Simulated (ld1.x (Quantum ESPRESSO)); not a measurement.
# Be: generating and testing an ultrasoft potential

Task: generate the file, and judge it by its errors in other configurations, its logarithmic derivatives, its ghosts and its cutoff.

Program: ld1.x (Quantum ESPRESSO) 7.5. Reference atom: PBE, scalar-relativistic, spherical and spin-unpolarised. All values are calculated.

## 1. The design

The settings as typed:

```json
{"element": "beryllium (Be, Z = 4)", "type": "ultrasoft", "frozen core": "[He]", "valence charge": "2", "reference configuration": "2s1.5 2p0.5", "partial waves": "2s (bound): rcut 1.40, rcutus 1.75 bohr; 2s channel at -0.1 Ry: rcut 1.40, rcutus 1.75 bohr; 2p (bound): rcut 3.40, rcutus 4.25 bohr; 2p channel at 1.45 Ry: rcut 3.40, rcutus 4.25 bohr; 3d channel at -0.05 Ry: rcut 3.10, rcutus 3.90 bohr; 3d channel at 0.95 Ry: rcut 3.10, rcutus 3.90 bohr", "local potential": "all-electron potential smoothed inside 4.00 bohr (lloc = -1)", "core correction": "not asked for", "augmentation charge": "built from norm-conserving waves at rcut, not smoothed further"}
```

The nodes and maxima of the atom's own shells, from an earlier all-electron run, set the scale for the radii.

All-electron outer shells of the reference configuration (PBE, scalar-relativistic, ld1.x):

| shell | level (eV) | outermost node (bohr) | outermost maximum (bohr) |
| --- | --- | --- | --- |
| 1s | -106.96 | – | 0.27 |
| 2s | -5.91 | 0.59 | 2.04 |
| 2p | -2.30 | – | 2.26 |

## 2. Generation

Input file Be.in:

```
 &input
   title='Be', zed=4., rel=1, dft='PBE', iswitch=3,
   config='[He] 2s1.5 2p0.5 3d-2',
   nld=3, rlderiv=4.60, eminld=-2.0, emaxld=5.0, deld=0.02
 /
 &inputp
   pseudotype=3, tm=.true., lloc=-1, rcloc=4.00,
   nlcc=.false.,
   file_pseudopw='Be.UPF', file_wfcaegen='ae.wfc', file_wfcncgen='nc.wfc', file_beta='beta', file_chi='chi', file_wfcusgen='us.wfc'
 /
6
2S  1  0   1.50   0.00  1.40  1.75  0.0
2S  1  0   0.00  -0.10  1.40  1.75  0.0
2P  2  1   0.50   0.00  3.40  4.25  0.0
2P  2  1   0.00   1.45  3.40  4.25  0.0
3D  3  2  -2.00  -0.05  3.10  3.90  0.0
3D  3  2  -2.00   0.95  3.10  3.90  0.0
 &test
   configts(1)='2s1.5 2p0.5'
 /
```

The run is started by

```console
$ ld1.x < Be.in > Be.out
```

Output in Be.out (without the banner and most projector matrices):

```text
     Program LD1 v.7.5
     --------------------------- All-electron run ----------------------------

     Be
     scalar relativistic calculation

     atomic number is  4.00
     dft =PBE   lsd =0 sic =0 latt =0  beta=0.20 tr2=1.0E-14
     Exchange-correlation= PBE
                           (   1   4   3   4   0   0   0)
     mesh =1041 r(mesh) = 100.85720 a.u. xmin = -7.00 dx = 0.01250
     1 Ry =  13.60569312 eV, c = 137.03599908

     n l     nl                  e(Ry)          e(Ha)          e(eV)
     1 0     1S 1( 2.00)        -7.8612        -3.9306      -106.9569
     2 0     2S 1( 1.50)        -0.4343        -0.2172        -5.9092
     2 1     2P 1( 0.50)        -0.1687        -0.0844        -2.2959

     final scf error:  1.8E-15 reached in  18 iterations

     Etot =     -29.133561 Ry,     -14.566781 Ha,    -396.382297 eV

     Ekin =      29.003128 Ry,      14.501564 Ha,     394.607656 eV
     Encl =     -66.917522 Ry,     -33.458761 Ha,    -910.459263 eV
     Eh   =      14.174095 Ry,       7.087048 Ha,     192.848390 eV
     Exc  =      -5.393263 Ry,      -2.696631 Ha,     -73.379080 eV

     normalization and overlap integrals

     s(1S/1S) =  1.000000  <r> =   0.4205  <r2> =    0.2413  r(max) =   0.2661
     s(2S/2S) =  1.000000  <r> =   2.5844  <r2> =    8.0203  r(max) =   2.0415
     s(2P/2P) =  1.000000  <r> =   3.1581  <r2> =   12.7344  r(max) =   2.2563

     ------------------------ End of All-electron run ------------------------

     --------------------- Generating US pseudopotential ---------------------

      Generating local potential from pseudized AE potential:
      Matching radius rcloc =   4.0000

      Local pseudo, rcloc= 4.010 Estimated cut-off energy=     1.51 Ry

      Wfc   2S  rcut= 1.403  Using Troullier-Martins method
      Wfc-us  2S rcutus= 1.757  Estimated cut-off energy=    13.92 Ry

      Wfc   2S  rcut= 1.403  Using Troullier-Martins method
      Wfc-us  2S rcutus= 1.757  Estimated cut-off energy=    14.42 Ry

      Wfc   2P  rcut= 3.366  Using Troullier-Martins method
      Wfc-us  2P rcutus= 4.215  Estimated cut-off energy=     4.48 Ry

      Wfc   2P  rcut= 3.366  Using Troullier-Martins method
      Wfc-us  2P rcutus= 4.215  Estimated cut-off energy=     5.71 Ry

      Wfc   3D  rcut= 3.123  Using Troullier-Martins method
      Wfc-us  3D rcutus= 3.911  Estimated cut-off energy=     6.66 Ry

      Wfc   3D  rcut= 3.123  Using Troullier-Martins method
      Wfc-us  3D rcutus= 3.911  Estimated cut-off energy=     8.58 Ry

     ------------------- End of pseudopotential generation -------------------

     [... the all-electron block is printed once more ...]


     Computing logarithmic derivative in   4.57211
     Computing logarithmic derivative in   4.57211
     Computing the partial wave expansion
     R is outside the sphere for l=    0 j= 0.00
     R is outside the sphere for l=    0 j= 0.00
     R is outside the sphere for l=    1 j= 0.00
     R is outside the sphere for l=    1 j= 0.00
     R is outside the sphere for l=    2 j= 0.00
     R is outside the sphere for l=    2 j= 0.00

     ---------------------- Testing the pseudopotential ----------------------

     Be
     scalar relativistic calculation

     atomic number is  4.00   valence charge is  2.00
     dft =PBE   lsd =0 sic =0 latt =0  beta=0.20 tr2=1.0E-14
     mesh =1041 r(mesh) = 100.85720 xmin = -7.00 dx = 0.01250

     n l     nl             e AE (Ry)        e PS (Ry)    De AE-PS (Ry)
     1 0     2S   1( 1.50)       -0.43432       -0.43443        0.00011
     2 1     2P   1( 0.50)       -0.16875       -0.16885        0.00010

     eps = 2.2E-16  iter =  4

     Etot =     -29.133561 Ry,     -14.566781 Ha,    -396.382297 eV
     Etotps =    -1.862949 Ry,      -0.931474 Ha,     -25.346708 eV

     Ekin =       0.653105 Ry,       0.326552 Ha,       8.885943 eV
     Encl =      -3.113566 Ry,      -1.556783 Ha,     -42.362225 eV
     Ehrt =       1.338079 Ry,       0.669040 Ha,      18.205495 eV
     Ecxc =      -0.732992 Ry,      -0.366496 Ha,      -9.972870 eV
     Epseu=      -0.007574 Ry,      -0.003787 Ha,      -0.103051 eV

     ---------------------- End of pseudopotential test ----------------------
```

Run time: 0.94 s. Hardware: 1 thread, shared host. This counts the later configuration tests of the new file too.

All-electron and pseudo partial waves u(r) = r·R(r), from the program's wave files:

| r (bohr) | 2p AE | 2p PS |
| --- | --- | --- |
| 0.213 | 0.0478 | 0.0081 |
| 0.425 | 0.1358 | 0.0316 |
| 0.638 | 0.2271 | 0.0690 |
| 0.850 | 0.3083 | 0.1173 |
| 1.062 | 0.3758 | 0.1734 |
| 1.275 | 0.4315 | 0.2336 |
| 1.488 | 0.4754 | 0.2938 |
| 1.700 | 0.5066 | 0.3501 |
| 1.912 | 0.5264 | 0.3995 |
| 2.125 | 0.5361 | 0.4399 |
| 2.338 | 0.5373 | 0.4693 |
| 2.550 | 0.5315 | 0.4873 |
| 2.762 | 0.5203 | 0.4943 |
| 2.975 | 0.5047 | 0.4916 |
| 3.188 | 0.4861 | 0.4807 |
| 3.400 | 0.4654 | 0.4640 |
| 3.613 | 0.4434 | 0.4433 |
| 3.825 | 0.4207 | 0.4209 |
| 4.038 | 0.3977 | 0.3978 |
| 4.250 | 0.3751 | 0.3751 |
| 4.462 | 0.3528 | 0.3528 |
| 4.675 | 0.3312 | 0.3312 |
| 4.888 | 0.3102 | 0.3102 |
| 5.100 | 0.2903 | 0.2903 |
| 5.313 | 0.2711 | 0.2711 |
| 5.525 | 0.2529 | 0.2529 |

## 3. Configuration tests

Input file Be.test.in:

```
 &input
   title='Be', zed=4., rel=1, dft='PBE', iswitch=2,
   config='[He] 2s1.5 2p0.5 3d-2'
 /
 &test
   file_pseudo='Be.UPF', nconf=7,
   configts(1)='2s1.5 2p0.5',
   configts(2)='2s2 2p0',
   configts(3)='2s1 2p0',
   configts(4)='2s1.5 2p0',
   configts(5)='2s1 2p1',
   configts(6)='2s0 2p2',
   configts(7)='2s0 2p1'
 /
```

The run is started by

```console
$ ld1.x < Be.test.in > Be.test.out
```

Be.test.out, the pseudopotential blocks:

```text
     ---------------------- Testing the pseudopotential ----------------------

     Be
     scalar relativistic calculation

     atomic number is  4.00   valence charge is  2.00
     dft =PBE   lsd =0 sic =0 latt =0  beta=0.20 tr2=1.0E-14
     mesh =1041 r(mesh) = 100.85720 xmin = -7.00 dx = 0.01250

     n l     nl             e AE (Ry)        e PS (Ry)    De AE-PS (Ry)
     1 0     2S   1( 1.50)       -0.43432       -0.43443        0.00011
     2 1     2P   1( 0.50)       -0.16875       -0.16885        0.00010

     eps = 2.2E-16  iter =  4

     Etot =     -29.133561 Ry,     -14.566781 Ha,    -396.382297 eV
     Etotps =    -1.862949 Ry,      -0.931474 Ha,     -25.346708 eV

     Ekin =       0.653105 Ry,       0.326552 Ha,       8.885943 eV
     Encl =      -3.113566 Ry,      -1.556783 Ha,     -42.362225 eV
     Ehrt =       1.338079 Ry,       0.669040 Ha,      18.205495 eV
     Ecxc =      -0.732992 Ry,      -0.366496 Ha,      -9.972870 eV
     Epseu=      -0.007574 Ry,      -0.003787 Ha,      -0.103051 eV

     ---------------------- End of pseudopotential test ----------------------

     ---------------------- Testing the pseudopotential ----------------------

     Be
     scalar relativistic calculation

     atomic number is  4.00   valence charge is  2.00
     dft =PBE   lsd =0 sic =0 latt =0  beta=0.20 tr2=1.0E-14
     mesh =1041 r(mesh) = 100.85720 xmin = -7.00 dx = 0.01250

     n l     nl             e AE (Ry)        e PS (Ry)    De AE-PS (Ry)
     1 0     2S   1( 2.00)       -0.41231       -0.41152       -0.00079
     2 1     2P   1( 0.00)       -0.14836       -0.14809       -0.00026

     eps = 3.2E-15  iter = 13

     Etot =     -29.265949 Ry,     -14.632974 Ha,    -398.183519 eV
     Etotps =    -1.995196 Ry,      -0.997598 Ha,     -27.146020 eV
     dEtot_ae =      -0.132387 Ry
     dEtot_ps =      -0.132247 Ry,   Delta E=      -0.000140 Ry

     Ekin =       0.615616 Ry,       0.307808 Ha,       8.375883 eV
     Encl =      -3.186144 Ry,      -1.593072 Ha,     -43.349698 eV
     Ehrt =       1.391668 Ry,       0.695834 Ha,      18.934604 eV
     Ecxc =      -0.761148 Ry,      -0.380574 Ha,     -10.355941 eV
     Epseu=      -0.055188 Ry,      -0.027594 Ha,      -0.750868 eV

     ---------------------- End of pseudopotential test ----------------------

     ---------------------- Testing the pseudopotential ----------------------

     Be
     scalar relativistic calculation

     atomic number is  4.00   valence charge is  2.00
     dft =PBE   lsd =0 sic =0 latt =0  beta=0.20 tr2=1.0E-14
     mesh =1041 r(mesh) = 100.85720 xmin = -7.00 dx = 0.01250

     n l     nl             e AE (Ry)        e PS (Ry)    De AE-PS (Ry)
     1 0     2S   1( 1.00)       -1.00697       -1.00299       -0.00398
     2 1     2P   1( 0.00)       -0.71855       -0.69872       -0.01983  !

     eps = 1.9E-16  iter = 10

     Etot =     -28.563987 Ry,     -14.281994 Ha,    -388.632847 eV
     Etotps =    -1.295139 Ry,      -0.647569 Ha,     -17.621261 eV
     dEtot_ae =       0.569574 Ry
     dEtot_ps =       0.567810 Ry,   Delta E=       0.001764 Ry

     Ekin =       0.401765 Ry,       0.200883 Ha,       5.466293 eV
     Encl =      -1.712403 Ry,      -0.856201 Ha,     -23.298426 eV
     Ehrt =       0.391731 Ry,       0.195865 Ha,       5.329768 eV
     Ecxc =      -0.350053 Ry,      -0.175027 Ha,      -4.762720 eV
     Epseu=      -0.026179 Ry,      -0.013089 Ha,      -0.356177 eV

     ---------------------- End of pseudopotential test ----------------------

     ---------------------- Testing the pseudopotential ----------------------

     Be
     scalar relativistic calculation

     atomic number is  4.00   valence charge is  2.00
     dft =PBE   lsd =0 sic =0 latt =0  beta=0.20 tr2=1.0E-14
     mesh =1041 r(mesh) = 100.85720 xmin = -7.00 dx = 0.01250

     n l     nl             e AE (Ry)        e PS (Ry)    De AE-PS (Ry)
     1 0     2S   1( 1.50)       -0.69809       -0.69640       -0.00169
     2 1     2P   1( 0.00)       -0.41669       -0.41186       -0.00484

     eps = 2.6E-15  iter = 11

     Etot =     -28.989532 Ry,     -14.494766 Ha,    -394.422676 eV
     Etotps =    -1.719368 Ry,      -0.859684 Ha,     -23.393190 eV
     dEtot_ae =       0.144029 Ry
     dEtot_ps =       0.143581 Ry,   Delta E=       0.000449 Ry

     Ekin =       0.533029 Ry,       0.266514 Ha,       7.252228 eV
     Encl =      -2.486721 Ry,      -1.243361 Ha,     -33.833567 eV
     Ehrt =       0.835123 Ry,       0.417561 Ha,      11.362427 eV
     Ecxc =      -0.559475 Ry,      -0.279738 Ha,      -7.612045 eV
     Epseu=      -0.041323 Ry,      -0.020662 Ha,      -0.562232 eV

     ---------------------- End of pseudopotential test ----------------------

     ---------------------- Testing the pseudopotential ----------------------

     Be
     scalar relativistic calculation

     atomic number is  4.00   valence charge is  2.00
     dft =PBE   lsd =0 sic =0 latt =0  beta=0.20 tr2=1.0E-14
     mesh =1041 r(mesh) = 100.85720 xmin = -7.00 dx = 0.01250

     n l     nl             e AE (Ry)        e PS (Ry)    De AE-PS (Ry)
     1 0     2S   1( 1.00)       -0.45311       -0.45526        0.00215
     2 1     2P   1( 1.00)       -0.18631       -0.18782        0.00150

     eps = 1.5E-15  iter = 18

     Etot =     -29.000445 Ry,     -14.500222 Ha,    -394.571149 eV
     Etotps =    -1.729670 Ry,      -0.864835 Ha,     -23.533355 eV
     dEtot_ae =       0.133117 Ry
     dEtot_ps =       0.133279 Ry,   Delta E=      -0.000162 Ry

     Ekin =       0.691797 Ry,       0.345898 Ha,       9.412377 eV
     Encl =      -3.045111 Ry,      -1.522555 Ha,     -41.430844 eV
     Ehrt =       1.290565 Ry,       0.645282 Ha,      17.559028 eV
     Ecxc =      -0.708123 Ry,      -0.354061 Ha,      -9.634504 eV
     Epseu=       0.041202 Ry,       0.020601 Ha,       0.560588 eV

     ---------------------- End of pseudopotential test ----------------------

     ---------------------- Testing the pseudopotential ----------------------

     Be
     scalar relativistic calculation

     atomic number is  4.00   valence charge is  2.00
     dft =PBE   lsd =0 sic =0 latt =0  beta=0.20 tr2=1.0E-14
     mesh =1041 r(mesh) = 100.85720 xmin = -7.00 dx = 0.01250

     n l     nl             e AE (Ry)        e PS (Ry)    De AE-PS (Ry)
     1 0     2S   1( 0.00)       -0.48384       -0.49294        0.00910  !
     2 1     2P   1( 2.00)       -0.21601       -0.22175        0.00574  !

     eps = 3.4E-15  iter =  9

     Etot =     -28.732990 Ry,     -14.366495 Ha,    -390.932239 eV
     Etotps =    -1.460453 Ry,      -0.730226 Ha,     -19.870474 eV
     dEtot_ae =       0.400572 Ry
     dEtot_ps =       0.402496 Ry,   Delta E=      -0.001924 Ry

     Ekin =       0.771266 Ry,       0.385633 Ha,      10.493609 eV
     Encl =      -2.916695 Ry,      -1.458347 Ha,     -39.683651 eV
     Ehrt =       1.209168 Ry,       0.604584 Ha,      16.451564 eV
     Ecxc =      -0.665999 Ry,      -0.332999 Ha,      -9.061375 eV
     Epseu=       0.141807 Ry,       0.070903 Ha,       1.929378 eV

     ---------------------- End of pseudopotential test ----------------------

     ---------------------- Testing the pseudopotential ----------------------

     Be
     scalar relativistic calculation

     atomic number is  4.00   valence charge is  2.00
     dft =PBE   lsd =0 sic =0 latt =0  beta=0.20 tr2=1.0E-14
     mesh =1041 r(mesh) = 100.85720 xmin = -7.00 dx = 0.01250

     n l     nl             e AE (Ry)        e PS (Ry)    De AE-PS (Ry)
     1 0     2S   1( 0.00)       -1.01051       -1.03879        0.02829  !
     2 1     2P   1( 1.00)       -0.72432       -0.73543        0.01111  !

     eps = 7.1E-15  iter = 17

     Etot =     -28.276661 Ry,     -14.138331 Ha,    -384.723579 eV
     Etotps =    -0.991422 Ry,      -0.495711 Ha,     -13.488986 eV
     dEtot_ae =       0.856900 Ry
     dEtot_ps =       0.871526 Ry,   Delta E=      -0.014627 Ry

     Ekin =       0.470652 Ry,       0.235326 Ha,       6.403549 eV
     Encl =      -1.578881 Ry,      -0.789441 Ha,     -21.481770 eV
     Ehrt =       0.344499 Ry,       0.172250 Ha,       4.687154 eV
     Ecxc =      -0.310194 Ry,      -0.155097 Ha,      -4.220402 eV
     Epseu=       0.082501 Ry,       0.041251 Ha,       1.122484 eV

     ---------------------- End of pseudopotential test ----------------------
```

The tests as a table, with energies relative to 2s1.5 2p0.5.

| valence configuration | charge | ΔE all-electron (eV) | error AE − PS (meV) |
| --- | --- | --- | --- |
| 2s2 2p0 | 0 | -1.801 | -1.9 |
| 2s1 2p0 | +1 | 7.749 | +24 |
| 2s1.5 2p0 | +0.5 | 1.960 | +6.1 |
| 2s1 2p1 | 0 | 1.811 | -2.2 |
| 2s0 2p2 | 0 | 5.450 | -26 |
| 2s0 2p1 | +1 | 11.659 | -199 |

## 4. Scattering by logarithmic derivatives

Taken from the files of the generation run. The phase is arctan(r·u′/u) with u = r·R, unwrapped, with energies in Ry. A pole is an energy at which the radial function vanishes at the test radius. The pseudo phase is shifted by a multiple of π to meet the all-electron one at the reference energy. Levels narrower than the energy grid can be missing from the poles. The last column is the largest difference on the grid between −1 and +1 Ry.

| channel | radius (bohr) | reference (Ry) | poles AE | poles PS | window around the reference with phases within 0.05 rad (Ry) | largest difference near zero (rad) |
| --- | --- | --- | --- | --- | --- | --- |
| s | 4.57 | -0.43 | -0.34, 1.44, 4.29 | -0.34, 1.44, 4.49 | below 2.5 | 0.001 |
| p | 4.57 | -0.17 | -0.03, 1.49, 4.00 | -0.01, 3.45 | below 0.1 | 2.030 |
| d | 4.57 | -0.05 | 0.95, 3.03 | 0.95, 3.15 | below 1.8 | 0.000 |

Phases (rad) along the scan:

| E (Ry) | p AE | p PS | d AE | d PS |
| --- | --- | --- | --- | --- |
| -2.00 | 1.411 | 1.412 | 1.420 | 1.420 |
| -1.52 | 1.385 | 1.388 | 1.400 | 1.400 |
| -1.04 | 1.340 | 1.345 | 1.368 | 1.368 |
| -0.56 | 1.213 | 1.228 | 1.308 | 1.308 |
| -0.08 | -1.454 | -1.439 | 1.138 | 1.138 |
| 0.40 | -2.079 | -1.842 | -0.596 | -0.596 |
| 0.88 | -4.345 | -2.315 | -1.537 | -1.537 |
| 1.36 | -4.675 | -4.035 | -1.758 | -1.757 |
| 1.84 | -4.804 | -4.485 | -3.010 | -2.927 |
| 2.32 | -5.048 | -4.606 | -4.528 | -4.510 |
| 2.80 | -7.345 | -4.664 | -4.674 | -4.660 |
| 3.28 | -7.737 | -4.701 | -4.749 | -4.729 |
| 3.76 | -7.826 | -4.730 | -4.838 | -4.792 |
| 4.24 | -7.881 | -4.757 | -5.151 | -4.897 |
| 4.72 | -7.942 | -4.786 | -7.491 | -5.521 |

## 5. Plane-wave convergence, by spherical Bessel functions

A separate test, outside the generator: the pseudo-atom's Hamiltonian at the reference potential is diagonalised in spherical Bessel functions j_l(qr) that vanish at 20 bohr, with q² up to the cutoff.

Even at 400 Ry an occupied level stays 179 mRy from its reference, so no cutoffs are read; the levels have long settled, so the basis size isn't the cause: the level found isn't the valence state, or the test fails for this file. The basis also finds a p level at -2.30 Ry, below the valence levels, which may be a ghost. The ghost test is not conclusive.

## 6. Results

| quantity | value |
| --- | --- |
| cutoffs | not determined |
| bound ghosts | not determined |
| largest test error (AE − PS) | -199 meV, for 2s0 2p1 |
| largest phase difference near zero energy, channels read | 2.030 rad |
| lowest eigenvalue of the overlap (Bessel basis) | 0.465 (s) |

The worst unpolarised test, 2s0 2p1, is off by 199 meV on 11.7 eV; by total energies transferability rates as poor. Even at 400 Ry an occupied level stays 179 mRy from its reference, so no cutoffs are read; the levels have long settled, so the basis size isn't the cause: the level found isn't the valence state, or the test fails for this file. The basis also finds a p level at -2.30 Ry, below the valence levels, which may be a ghost. Ghosts could not be judged. Near zero energy the largest phase difference among the channels read is 2.03 rad, in the p channel. All of this concerns the isolated atom, not yet a solid.
